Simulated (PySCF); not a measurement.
# C₅H₉NS: runs on many settings, part 2 of 2

PySCF 2.14.0. Atoms count from 0. Earlier steps stand in the parts before.

## (6) Indirect couplings: wB97X-D/pcSseg-0

Job settings and geometry (Å):

```
{"job": {"kind": "j", "xc": "wB97X-D", "basis": "pcSseg-0", "scf": {"aux": "cc-pvdz-ri", "max_cycle": 81}}, "charge": 0, "multiplicity": 1}
C     -1.890015     0.778648    -0.254856
C     -1.788050    -0.724631    -0.428381
S     -0.208255    -1.273859    -1.160758
C      0.968003    -0.889401     0.184164
C      1.754001     0.391290    -0.104807
C      2.616350     0.708997     1.004395
N      3.281411     0.947009     1.902911
H     -2.898185     1.042791     0.058706
H     -1.677506     1.282734    -1.195190
H     -1.197297     1.136837     0.504204
H     -2.538858    -1.083532    -1.131799
H     -1.911761    -1.250293     0.519256
H      0.401064    -0.808479     1.110771
H      1.646003    -1.739833     0.256047
H      1.074372     1.231410    -0.271696
H      2.361124     0.259257    -1.004377
```

With the program's defaults for keys left out, this is: wB97X-D/pcSseg-0 indirect spin-spin coupling, non-relativistic, gas phase.

Output:

```text
final grid: 127128 points
cycle   1  E = -647.7377595725  dE =  8.488e-01  |g| = 5.272e-01  |ddm| = 4.057e+00
cycle   2  E = -647.6641766651  dE =  7.358e-02  |g| = 8.561e-01  |ddm| = 2.262e+00
cycle   3  E = -647.8180771973  dE = -1.539e-01  |g| = 5.587e-02  |ddm| = 1.024e+00
cycle   4  E = -647.8186661697  dE = -5.890e-04  |g| = 3.636e-02  |ddm| = 1.487e-01
cycle   5  E = -647.8189840913  dE = -3.179e-04  |g| = 3.642e-03  |ddm| = 4.895e-02
cycle   6  E = -647.8189888247  dE = -4.733e-06  |g| = 1.344e-03  |ddm| = 1.268e-02
cycle   7  E = -647.8189893812  dE = -5.565e-07  |g| = 2.937e-04  |ddm| = 3.978e-03
cycle   8  E = -647.8189894124  dE = -3.118e-08  |g| = 9.927e-05  |ddm| = 1.341e-03
cycle   9  E = -647.8189894156  dE = -3.246e-09  |g| = 1.654e-05  |ddm| = 2.939e-04
cycle  10  E = -647.8189894157  dE = -1.149e-10  |g| = 6.487e-06  |ddm| = 7.403e-05
converged SCF energy = -647.8189894157

Indirect spin-spin couplings (Hz)
  i      j    bonds     total        FC       PSO       DSO        SD
  0 C    1 C    1     74.273    74.315    -0.249     0.206         -
  0 C    2 S    2      1.450     1.621    -0.171    -0.000         -
  0 C    3 C    3      1.239     1.228    -0.006     0.018         -
  0 C    4 C    4     -0.326    -0.364     0.012     0.026         -
  0 C    7 H    1    128.252   125.951     1.564     0.737         -
  0 C    8 H    1    133.053   130.792     1.471     0.790         -
  0 C    9 H    1    129.632   127.238     1.569     0.825         -
  0 C   10 H    2     -5.586    -5.584     0.153    -0.155         -
  0 C   11 H    2     -3.203    -3.202     0.152    -0.153         -
  0 C   12 H    4      0.205     0.079    -0.062     0.188         -
  0 C   13 H    4     -0.472    -0.289     0.122    -0.305         -
  0 C   14 H    5      0.245     0.029    -0.138     0.354         -
  1 C    2 S    1    -22.554   -24.083     1.487     0.043         -
  1 C    3 C    2     -0.782    -0.781    -0.021     0.020         -
  1 C    4 C    3     -0.261    -0.246    -0.002    -0.013         -
  1 C    5 C    4     -0.170    -0.164     0.015    -0.021         -
  1 C    7 H    2     -4.083    -4.236     0.261    -0.108         -
  1 C    8 H    2     -7.317    -7.336     0.098    -0.080         -
  1 C    9 H    2     -6.537    -6.541     0.077    -0.073         -
  1 C   10 H    1    142.926   140.869     1.062     0.994         -
  1 C   11 H    1    142.353   140.244     1.093     1.016         -
  1 C   12 H    3      6.237     5.984    -0.076     0.330         -
  1 C   13 H    3      4.390     4.610     0.110    -0.330         -
  1 C   15 H    4     -0.159    -0.015     0.094    -0.238         -
  2 S    3 C    1    -25.327   -26.799     1.426     0.046         -
  2 S    4 C    2      5.636     5.664    -0.034     0.007         -
  2 S    5 C    3      4.143     4.195    -0.041    -0.010         -
  2 S    7 H    3      4.086     4.308    -0.113    -0.108         -
  2 S    8 H    3      0.936     1.000    -0.080     0.016         -
  2 S    9 H    3      0.704     0.731    -0.018    -0.009         -
  2 S   10 H    2      7.408     6.976     0.444    -0.012         -
  2 S   11 H    2      0.282     0.262     0.045    -0.024         -
  2 S   12 H    2      0.705     0.389     0.331    -0.015         -
  2 S   13 H    2      5.670     5.492     0.193    -0.016         -
  2 S   14 H    3      0.925     1.027    -0.127     0.025         -
  2 S   15 H    3      0.569     0.495     0.058     0.017         -
  3 C    4 C    1     73.379    73.073     0.053     0.252         -
  3 C    5 C    2     -7.552    -7.607    -0.009     0.065         -
  3 C    6 N    3     -3.128    -3.124     0.028     0.021    -0.054
  3 C    7 H    4     -0.191    -0.053     0.087    -0.225         -
  3 C    9 H    4      0.184     0.006    -0.136     0.313         -
  3 C   10 H    3      8.871     9.187     0.103    -0.419         -
  3 C   11 H    3      3.150     3.020    -0.026     0.155         -
  3 C   12 H    1    142.333   140.216     1.002     1.116         -
  3 C   13 H    1    149.649   147.616     0.981     1.052         -
  3 C   14 H    2     -8.158    -8.330     0.162     0.011         -
  3 C   15 H    2     -8.241    -8.404     0.169    -0.006         -
  4 C    5 C    1    112.865   114.264    -1.658     0.259         -
  4 C    6 N    2      5.076     4.543     0.551     0.064    -0.082
  4 C    9 H    5      0.992     0.825    -0.153     0.320         -
  4 C   11 H    4      0.172     0.253     0.048    -0.129         -
  4 C   12 H    2     -4.707    -4.804     0.114    -0.016         -
  4 C   13 H    2     -4.640    -4.730     0.120    -0.030         -
  4 C   14 H    1    140.283   137.973     1.256     1.054         -
  4 C   15 H    1    140.973   138.698     1.260     1.015         -
  5 C    6 N    1    -59.709   -55.052     0.843    -0.026    -5.474
  5 C    9 H    6      0.159     0.029    -0.063     0.193         -
  5 C   10 H    5      0.425     0.558     0.079    -0.212         -
  5 C   12 H    3      3.119     2.973    -0.069     0.215         -
  5 C   13 H    3      1.922     1.821    -0.047     0.148         -
  5 C   14 H    2    -14.443   -14.367    -0.103     0.028         -
  5 C   15 H    2    -14.455   -14.367    -0.086    -0.003         -
  6 N   12 H    4      0.201     0.109     0.092     0.040    -0.040
  6 N   13 H    4      0.235     0.132     0.065     0.059    -0.021
  6 N   14 H    3     -3.251    -3.319    -0.173     0.184     0.056
  6 N   15 H    3     -3.217    -3.278    -0.191     0.193     0.059
  7 H    8 H    2    -11.791   -10.523     1.077    -2.345         -
  7 H    9 H    2    -11.617   -10.431     1.032    -2.217         -
  7 H   10 H    3      2.903     3.087     0.074    -0.258         -
  7 H   11 H    3      0.987     1.315     0.177    -0.505         -
  7 H   13 H    5     -0.640     0.181     0.508    -1.329         -
  7 H   14 H    6     -0.193    -0.004     0.182    -0.372         -
  7 H   15 H    6     -0.584     0.009     0.431    -1.024         -
  8 H    9 H    2    -10.695    -9.580     1.006    -2.121         -
  8 H   10 H    3      1.781     2.019     0.147    -0.385         -
  8 H   11 H    3      6.888     8.484     1.040    -2.636         -
  8 H   12 H    5     -0.264     0.088     0.188    -0.540         -
  8 H   13 H    5     -0.722     0.133     0.452    -1.307         -
  8 H   14 H    6      1.001    -0.011    -0.668     1.680         -
  9 H   10 H    3      7.648     9.247     1.014    -2.613         -
  9 H   11 H    3      3.274     3.355     0.003    -0.084         -
  9 H   12 H    5      1.296    -0.033    -0.895     2.225         -
  9 H   13 H    5     -0.553    -0.007     0.351    -0.897         -
  9 H   14 H    6      1.552    -0.173    -1.131     2.856         -
  9 H   15 H    6     -0.196     0.003     0.229    -0.428         -
 10 H   11 H    2    -11.638   -10.781     1.000    -1.857         -
 10 H   12 H    4     -1.195    -0.377     0.433    -1.251         -
 10 H   13 H    4     -1.208    -0.038     0.496    -1.666         -
 10 H   14 H    5     -0.362     0.195     0.274    -0.831         -
 10 H   15 H    5     -0.778     0.004     0.365    -1.147         -
 11 H   12 H    4      1.101    -0.327    -0.884     2.312         -
 11 H   13 H    4     -0.467    -0.093     0.154    -0.528         -
 11 H   14 H    5     -0.227     0.021     0.120    -0.368         -
 11 H   15 H    5     -0.680     0.068     0.439    -1.188         -
 12 H   13 H    2    -11.697   -10.994     0.885    -1.588         -
 12 H   14 H    3      2.197     2.196     0.099    -0.098         -
 12 H   15 H    3      6.818     8.221     1.078    -2.481         -
 13 H   14 H    3      6.750     8.155     1.091    -2.496         -
 13 H   15 H    3      3.608     3.493     0.064     0.050         -
 14 H   15 H    2    -13.466   -12.766     1.000    -1.699         -
```

It took 5.8 s on 1 thread of AMD EPYC 9R45, shared host; peak memory 0.54 GiB.

A normal end doesn't make this result sound: the fitting basis cc-pvdz-ri is not made for Coulomb and exchange fitting here. Its HOMO lies at -8.79 eV, against -6.85 eV in step 2 (PBE0/pcSseg-1), a different level, so the two don't compare directly.

## (7) Side by side: NMR shifts

Shifts (ppm) of some atoms, chosen among heavy atoms and hydrogens apart, means over like atoms, with basis size and wall time:

```
          run     C5    C3    C1    C4   H12   H10     N6  functions   time
PBE0/pcSseg-1  122.3  37.4  37.4  22.9  2.68  2.57  298.6        171   11 s
revPBE/6-31G*  101.1  36.3  36.0  22.8  2.81  2.67  242.2        120   11 s
 B3LYP/STO-3G   88.1  34.6  33.3  23.4  1.55  1.24  217.8         48  4.6 s
```

## (8) Summary of results

The summary covers parts 1 to 2.

| quantity | value |
| --- | --- |
| 13C shifts against TMS (PBE0/pcSseg-1) | 122.3, 37.4, 37.4, 22.9, 19.3 ppm |
| 1H shifts against TMS (PBE0/pcSseg-1, means over atoms taken as alike) | 2.68, 2.57, 2.37, 1.31 ppm |
| 33S shifts against CS2 (PBE0/pcSseg-1) | 28 ppm |
| 15N shifts against NH3 (PBE0/pcSseg-1) | 298.6 ppm |
| lowest singlet (PBE0/def2-SVPD) | 5.42 eV (229 nm), f = 0.000 |
| brightest single state of those computed | state 6, 6.88 eV, f = 0.039 |
| lowest triplet | 4.99 eV |
| range of the shift of N6 | 217.8 to 298.6 ppm |
| property runs in this session | 5, of which 0 failed and 2 gave unsound results |

**Reading.** Single values in the summary come from the first run of each kind that ended normally (PBE0/pcSseg-1; PBE0/def2-SVPD), which need not be the best level. C5 (nitrile carbon) lies farthest downfield among carbon, at 122.3 ppm; typical of a nitrile. At PBE0/pcSseg-1: The largest span, 496 ppm, is at N6, where the paramagnetic term is -370 ppm. The first singlet state (HOMO→LUMO 0.85, HOMO→LUMO+1 0.09) lies at 5.42 eV and is dark; of the 6 states computed, the strongest absorption comes from state 6 at 6.88 eV (the last computed, so partners may be missing). The lowest triplet lies 0.43 eV below the lowest singlet (triplets in Tamm-Dancoff, singlets in full TDDFT). States above −ε(HOMO) lie where TDDFT describes them poorly and they hang on the basis; the brightest is among them. Among the atoms with a shift in every run: Across the 3 runs the shift of N6 moves most, between 217.8 (B3LYP/STO-3G) and 298.6 ppm (PBE0/pcSseg-1). A minimal basis is unusable for shieldings, so that end is no result.
